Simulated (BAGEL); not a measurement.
# CH6ClSi2 (SMILES C[Si]([SiH3])Cl) at UHF/def2-SVP (density fitting with cc-pvqz-jkfit)

What is the energy change on altering one bond length of CH6ClSi2 at UHF/def2-SVP (density fitting with cc-pvqz-jkfit)? 

The results are computed with BAGEL 1.2.2.

**1. The molecule**

The species is CH6ClSi2 (10 atoms), meant as a doublet with charge 0. As SMILES, `C[Si]([SiH3])Cl`. The coordinates come from a PBE0-D4/def2-TZVP relaxation.

Bond lengths: C1–Si2 1.872 Å, Si2–Si3 2.338 Å, Si2–Cl4 2.073 Å, C1–H5 1.093 Å, C1–H6 1.094 Å, C1–H7 1.092 Å, Si3–H8 1.485 Å, Si3–H9 1.490 Å, Si3–H10 1.489 Å. Some angles: C1–Si2–Si3 115.2°, C1–Si2–Cl4 108.2°, Si3–Si2–Cl4 108.6°, Si2–C1–H5 110.0°, Si2–C1–H6 110.4°, Si2–C1–H7 110.6°, Si2–Si3–H8 109.0°, Si2–Si3–H9 112.4°, Si2–Si3–H10 108.4°, H5–C1–H6 108.7°.

**2. The energy at UHF/def2-SVP (density fitting with cc-pvqz-jkfit)**

File calc.json:

```json
{ "bagel": [

{
  "title": "molecule",
  "basis": "svp",
  "df_basis": "cc-pvqz-jkfit",
  "angstrom": true,
  "geometry": [
    { "atom": "C", "xyz": [   -0.817600,    1.375900,   -0.759000 ] },
    { "atom": "Si", "xyz": [   -0.393400,   -0.447400,   -0.745400 ] },
    { "atom": "Si", "xyz": [    1.253500,   -1.073900,    0.791400 ] },
    { "atom": "Cl", "xyz": [   -2.123100,   -1.512600,   -0.330000 ] },
    { "atom": "H", "xyz": [    0.078700,    1.966200,   -0.965000 ] },
    { "atom": "H", "xyz": [   -1.223500,    1.680800,    0.209700 ] },
    { "atom": "H", "xyz": [   -1.561600,    1.592100,   -1.528300 ] },
    { "atom": "H", "xyz": [    1.490500,   -2.535600,    0.676400 ] },
    { "atom": "H", "xyz": [    0.871400,   -0.750900,    2.195100 ] },
    { "atom": "H", "xyz": [    2.508200,   -0.345800,    0.457800 ] }
  ]
},
{
  "title": "uhf",
  "nopen": 1
},
{
  "title": "print",
  "file": "orbitals.molden",
  "orbitals": true
}

]}
```

On the command line:

```
$ BAGEL_NUM_THREADS=1 BAGEL calc.json > calc.out
```

The program printed:

```text
* using 1 threads per process

  ===============================================================
  ===============================================================

  *** Geometry ***

  { "atom" : "C", "xyz" : [     -1.545040,      2.600074,     -1.434302 ] },
  { "atom" : "Si", "xyz" : [     -0.743418,     -0.845463,     -1.408602 ] },
  { "atom" : "Si", "xyz" : [      2.368772,     -2.029377,      1.495529 ] },
  { "atom" : "Cl", "xyz" : [     -4.012078,     -2.858400,     -0.623610 ] },
  { "atom" : "H", "xyz" : [      0.148721,      3.715580,     -1.823586 ] },
  { "atom" : "H", "xyz" : [     -2.312080,      3.176252,      0.396276 ] },
  { "atom" : "H", "xyz" : [     -2.950996,      3.008633,     -2.888068 ] },
  { "atom" : "H", "xyz" : [      2.816637,     -4.791590,      1.278211 ] },
  { "atom" : "H", "xyz" : [      1.646707,     -1.418995,      4.148138 ] },
  { "atom" : "H", "xyz" : [      4.739811,     -0.653467,      0.865117 ] },

  Number of auxiliary basis functions:      856

  Since a DF basis is specified, we compute 2- and 3-index integrals:
    o Being stored without compression. Storage requirement is 0.066 GB

  Number of basis functions:       98
  Number of electrons      :       57

    * METHOD: MOLECULE                             0.62

  *** Open-shell HF ***

  === Nuclear Repulsion ===
   257.3895750347

      * DIIS with orbital gradients will be used.

  === UHF iteration (svp) ===
      0      -1078.25529319          0.02255079           0.39
      1      -1078.36654806          0.00995391           0.32
      2      -1078.38503883          0.00430139           0.33
      3      -1078.38880145          0.00090856           0.35
      4      -1078.38940210          0.00019559           0.32
      5      -1078.38945228          0.00010313           0.32
      6      -1078.38947762          0.00003101           0.32
      7      -1078.38948212          0.00001279           0.34
      8      -1078.38948322          0.00000415           0.32
      9      -1078.38948334          0.00000148           0.32
     10      -1078.38948335          0.00000056           0.32
     11      -1078.38948335          0.00000021           0.32
     12      -1078.38948335          0.00000009           0.32
     13      -1078.38948335          0.00000003           0.32
     14      -1078.38948335          0.00000002           0.32
     15      -1078.38948335          0.00000001           0.33
    * SCF iteration converged.

    * S^2 (UHF) is 0.7562

    * Permanent dipole moment:
           (   -0.435540,    -0.612387,     0.129880) a.u.

    * METHOD: UHF                                  5.57

    * METHOD: PRINT                                0.01

  ===============================================================
```

Wall time 6.6 s (1 thread of Intel Xeon 6975P-C (Granite Rapids), shared host); peak memory 0.23 GiB.

**3. The distorted shape at the same level**

File input.json:

```json
{ "bagel": [

{
  "title": "molecule",
  "basis": "svp",
  "df_basis": "cc-pvqz-jkfit",
  "angstrom": "true",
  "geometry": [
    { "atom": "C", "xyz": [   -0.614648,    1.223448,   -1.243355 ] },
    { "atom": "Si", "xyz": [   -0.190448,   -0.599852,   -1.229755 ] },
    { "atom": "Si", "xyz": [    1.456452,   -1.226352,    0.307045 ] },
    { "atom": "Cl", "xyz": [   -1.920148,   -1.665052,   -0.814355 ] },
    { "atom": "H", "xyz": [    0.281652,    1.813748,   -1.449355 ] },
    { "atom": "H", "xyz": [   -1.223500,    1.680800,    0.209700 ] },
    { "atom": "H", "xyz": [   -1.358648,    1.439648,   -2.012655 ] },
    { "atom": "H", "xyz": [    1.693452,   -2.688052,    0.192045 ] },
    { "atom": "H", "xyz": [    1.074352,   -0.903352,    1.710745 ] },
    { "atom": "H", "xyz": [    2.711152,   -0.498252,   -0.026555 ] }
  ]
},
{ "title": "uhf", "nopen": 1 },
{ "title": "print", "file": "orbitals.molden", "orbitals": "true" }

]}
```

On the command line:

```
$ BAGEL_NUM_THREADS=1 BAGEL input.json > input.out
```

The program printed:

```text
* using 1 threads per process

  ===============================================================
  ===============================================================

  *** Geometry ***

  { "atom" : "C", "xyz" : [     -1.161516,      2.311982,     -2.349600 ] },
  { "atom" : "Si", "xyz" : [     -0.359895,     -1.133556,     -2.323900 ] },
  { "atom" : "Si", "xyz" : [      2.752295,     -2.317469,      0.580231 ] },
  { "atom" : "Cl", "xyz" : [     -3.628554,     -3.146492,     -1.538908 ] },
  { "atom" : "H", "xyz" : [      0.532245,      3.427487,     -2.738884 ] },
  { "atom" : "H", "xyz" : [     -2.312080,      3.176252,      0.396276 ] },
  { "atom" : "H", "xyz" : [     -2.567473,      2.720540,     -3.803367 ] },
  { "atom" : "H", "xyz" : [      3.200160,     -5.079682,      0.362912 ] },
  { "atom" : "H", "xyz" : [      2.030231,     -1.707088,      3.232840 ] },
  { "atom" : "H", "xyz" : [      5.123335,     -0.941560,     -0.050182 ] },

  Number of auxiliary basis functions:      856

  Since a DF basis is specified, we compute 2- and 3-index integrals:
    o Being stored without compression. Storage requirement is 0.066 GB

  Number of basis functions:       98
  Number of electrons      :       57

    * METHOD: MOLECULE                             0.62

  *** Open-shell HF ***

  === Nuclear Repulsion ===
   255.6023336081

      * DIIS with orbital gradients will be used.

  === UHF iteration (svp) ===
      0      -1078.16446104          0.02147646           0.38
      1      -1078.27711289          0.01111622           0.31
      2      -1078.30075127          0.00540919           0.32
      3      -1078.30717902          0.00109008           0.35
      4      -1078.30838310          0.00032369           0.31
      5      -1078.30857683          0.00013114           0.31
      6      -1078.30876748          0.00006060           0.31
      7      -1078.30887559          0.00005039           0.31
      8      -1078.30902601          0.00004199           0.31
      9      -1078.30923202          0.00003218           0.31
     10      -1078.30938551          0.00002191           0.33
     11      -1078.30944220          0.00001116           0.31
     12      -1078.30944722          0.00000407           0.31
     13      -1078.30944749          0.00000203           0.31
     14      -1078.30944761          0.00000072           0.31
     15      -1078.30944761          0.00000029           0.31
     16      -1078.30944761          0.00000011           0.31
     17      -1078.30944761          0.00000004           0.31
     18      -1078.30944761          0.00000003           0.31
     19      -1078.30944761          0.00000002           0.31
     20      -1078.30944761          0.00000001           0.31
     21      -1078.30944761          0.00000001           0.31
    * SCF iteration converged.

    * S^2 (UHF) is 0.8596

    * Permanent dipole moment:
           (   -0.545482,    -0.449568,     0.272489) a.u.

    * METHOD: UHF                                  7.24

    * METHOD: PRINT                                0.01

  ===============================================================
```

It took 8.4 s on 1 thread of Intel Xeon 6975P-C (Granite Rapids), shared host; peak memory 0.23 GiB.

**4. What came out**

Level: UHF/def2-SVP (density fitting with cc-pvqz-jkfit).

| quantity | value |
| --- | --- |
| first shape: total energy | -1078.38948 Eh |
| first shape: dipole moment | 1.94 D |
| first shape: ⟨S²⟩ | 0.756 |
| distorted shape: total energy | -1078.30945 Eh |
| distorted shape: dipole moment | 1.93 D |
| distorted shape: ⟨S²⟩ | 0.860 |
| energy change with the C1–H6 bond stretched from 1.094 to 1.641 Å | 2.178 eV |

With the C1–H6 bond stretched from 1.094 to 1.641 Å the energy rises by 2.18 eV (50 kcal/mol). The first shape isn't relaxed at this level, so the change isn't measured from a minimum. ⟨S²⟩ (distorted shape) is 0.86 where a pure doublet has 0.75: the reference is spin-contaminated.
